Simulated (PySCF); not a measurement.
**BeI₃⁻: structure of the singlet**

The task is one start of a wider search on BeI₃⁻: the singlet, built as T-shaped. It is relaxed, tested by its Hessian and followed downhill if it is a saddle.

Program: PySCF 2.14.0. Level of theory: PBE0, basis Be def2-TZVPD, I def2-TZVPD with ECP28, scalar-relativistic core potentials, no spin–orbit coupling, density fitting. These are calculated values, not measurements.

**1. The system as given**

4 atoms, charge -1, spin multiplicity 1.

Bond lengths: Be1–I2 2.350 Å, Be1–I3 2.350 Å, Be1–I4 2.350 Å. Angles: I2–Be1–I3 88.0°, I2–Be1–I4 88.0°, I3–Be1–I4 176.0°.

```xyz
4
charge -1 multiplicity 1
Be    0.0000    0.0000   -0.8186
I     0.0000    0.0000    1.5314
I     2.3486    0.0000   -0.7366
I    -2.3486    0.0000   -0.7366
```

**2. Relaxation: T-shaped start, singlet**

The steps below are one call of a driver around PySCF. For each, scf.py gives the equivalent set-up of the SCF; relaxations use the driver's own optimiser. Before each start the driver seeks the lowest SCF state from one or more starting densities and follows internal instabilities, so scf.py alone need not reach the same state.

The program finds C2v symmetry in the start, which this walk keeps. Threshold on the gradient: 0.0003 Eh/bohr, with a further test on the energy change.

Contents of scf.py:

```python
from pyscf import gto, scf, dft
mol = gto.M(atom='''
Be     0.000000     0.000000    -0.818622
I      0.000000     0.000000     1.531378
I      2.348600    -0.000000    -0.736622
I     -2.348600     0.000000    -0.736622''',
    basis={'Be': 'def2-TZVPD', 'I': 'def2-TZVPD'},
    ecp={'I': 'def2-TZVPD'},
    charge=-1, spin=0)
mf = dft.RKS(mol, xc='PBE0')
mf.grids.atom_grid = (50, 194)
aux = {'Be': 'def2-universal-JKFIT', 'I': 'def2-universal-JKFIT'}
mf = mf.density_fit(auxbasis=aux)
mf.kernel()
```

Steps of the walk:

```csv
step,energy (Eh),change (kJ/mol),largest symmetric gradient (Eh/bohr)
0,-908.095320,0.00,0.03929
1,-908.125450,-79.11,0.02563
2,-908.150051,-143.70,0.01308
3,-908.160956,-172.33,0.01314
4,-908.165645,-184.64,0.01263
5,-908.168074,-191.01,0.00843
6,-908.169071,-193.63,0.00442
7,-908.169199,-193.97,0.00306
8,-908.169250,-194.10,0.00147
9,-908.169261,-194.13,0.00022
10,-908.169261,-194.13,0.00002
```

The walk took 87 s on 8 threads, shared host.

After 10 steps and 194.1 kJ/mol it ends at D3h: Be–I 2.311 Å (×3); I–Be–I 120.0° (×3).

**3. Is it a minimum? Harmonic modes**

The point is checked on the finer grid, and tightened if its gradient asks for it. The Hessian and the dipole derivatives come from central differences of analytic gradients, with steps of 0.01 bohr.

scf.py, as its differences from that of step 2:

```diff
@@ -3,4 +3,4 @@
-Be     0.000000     0.000000    -0.818622
-I      0.000000     0.000000     1.531378
-I      2.348600    -0.000000    -0.736622
-I     -2.348600     0.000000    -0.736622''',
+Be     0.000000     0.000000    -0.000000
+I      0.001144    -0.000000     2.311171
+I      2.000961    -0.000000    -1.156576
+I     -2.002105     0.000000    -1.154595''',
@@ -11 +11 @@
-mf.grids.atom_grid = (50, 194)
+mf.grids.atom_grid = (75, 302)
```

The driver hands on the density of the step before, so the log starts near convergence.

Log of the central SCF (cycles and frontier levels):

```text
init E= -908.169137584223
  HOMO = -0.109930264226654  LUMO = 0.100626897885872  gap/eV = 5.72955
cycle= 1 E= -908.169137583816  delta_E= 4.07e-10  |g|= 5.67e-05  |ddm|= 5.89e-05
  HOMO = -0.109932969843611  LUMO = 0.100626296910355  gap/eV = 5.72961
cycle= 2 E= -908.169137582632  delta_E= 1.18e-09  |g|= 9.55e-05  |ddm|= 0.0001
  HOMO = -0.109931297004519  LUMO = 0.100626675239098  gap/eV = 5.72957
cycle= 3 E= -908.169137584445  delta_E= -1.81e-09  |g|= 3e-06  |ddm|= 6.38e-05
  HOMO = -0.109931289398651  LUMO = 0.100626674118571  gap/eV = 5.72957
cycle= 4 E= -908.169137584443  delta_E= 2.05e-12  |g|= 1.01e-07  |ddm|= 1.81e-06
  HOMO = -0.109931289417214  LUMO = 0.100626673653477  gap/eV = 5.72957
Extra cycle  E= -908.169137584445  delta_E= -2.73e-12  |g|= 1.27e-07  |ddm|= 1.8e-07
converged SCF energy = -908.169137584445
```

The whole step took 60 s.

Geometry: D3h; Be–I 2.311 Å (×3); I–Be–I 120.0° (×3).

Harmonic modes (main isotopes):

```tsv
symmetry	ω (cm⁻¹)	IR (km/mol)
e'	71	0.0
a1'	140	0.0
a2''	255	1.5
e'	568	493
```

Every mode is real; the point is a minimum.

Properties at this point:

```
Dipole moment about the centre of mass                          : 0.00 D
Highest occupied level                                          : -2.99 eV
Lowest empty level                                              : 2.74 eV
Rotational constants                                            : 0.01658, 0.01658, 0.00829 cm⁻¹
Zero-point energy                                               : 10.0 kJ/mol
Principal polarisabilities                                      : 111.5, 159.3, 159.3 bohr³
Principal traceless quadrupole moments about the centre of mass : -8.18, -8.18, 16.36 D Å
Entropy at 298.15 K and 1 bar                                   : 363.8 J/(mol K)
Heat capacity Cp at 298.15 K                                    : 74.3 J/(mol K)
Enthalpy at 298.15 K above 0 K                                  : 18.01 kJ/mol
Rotational symmetry number                                      : 6
```

Charges (e) and bond orders:

```tsv
atom	Mulliken	Löwdin	polar tensor	Mayer order to Be1
Be1	-0.01	-0.93	1.00	–
I2,3,4	-0.33	-0.02	-0.67	1.01
```

Mulliken populations on Be1: s 2.69, p 1.07, d 0.24.

**4. What came out**

```
                            quantity                                     value
                             minimum                              singlet, D3h
                            geometry     Be–I 2.311 Å (×3); I–Be–I 120.0° (×3)
                  wavenumbers (cm⁻¹)  71 (e'), 140 (a1'), 255 (a2''), 568 (e')
      dipole moment (centre of mass)                                    0.00 D
highest occupied, lowest empty level                            -2.99, 2.74 eV
          polar-tensor charge of Be1                                   +1.00 e
                   zero-point energy                               10.0 kJ/mol
                 entropy at 298.15 K                           363.8 J/(mol K)
```

**Reading.** From C2v at the start the molecule goes to a D3h minimum. In the infrared the band at 568 cm⁻¹ (e') leads. Only this shape and spin were tried, so other structures or states may lie lower. Modes under about 90 cm⁻¹ are uncertain by tens of cm⁻¹. Spin–orbit coupling is left out.

The search up to here took 2.5 min.
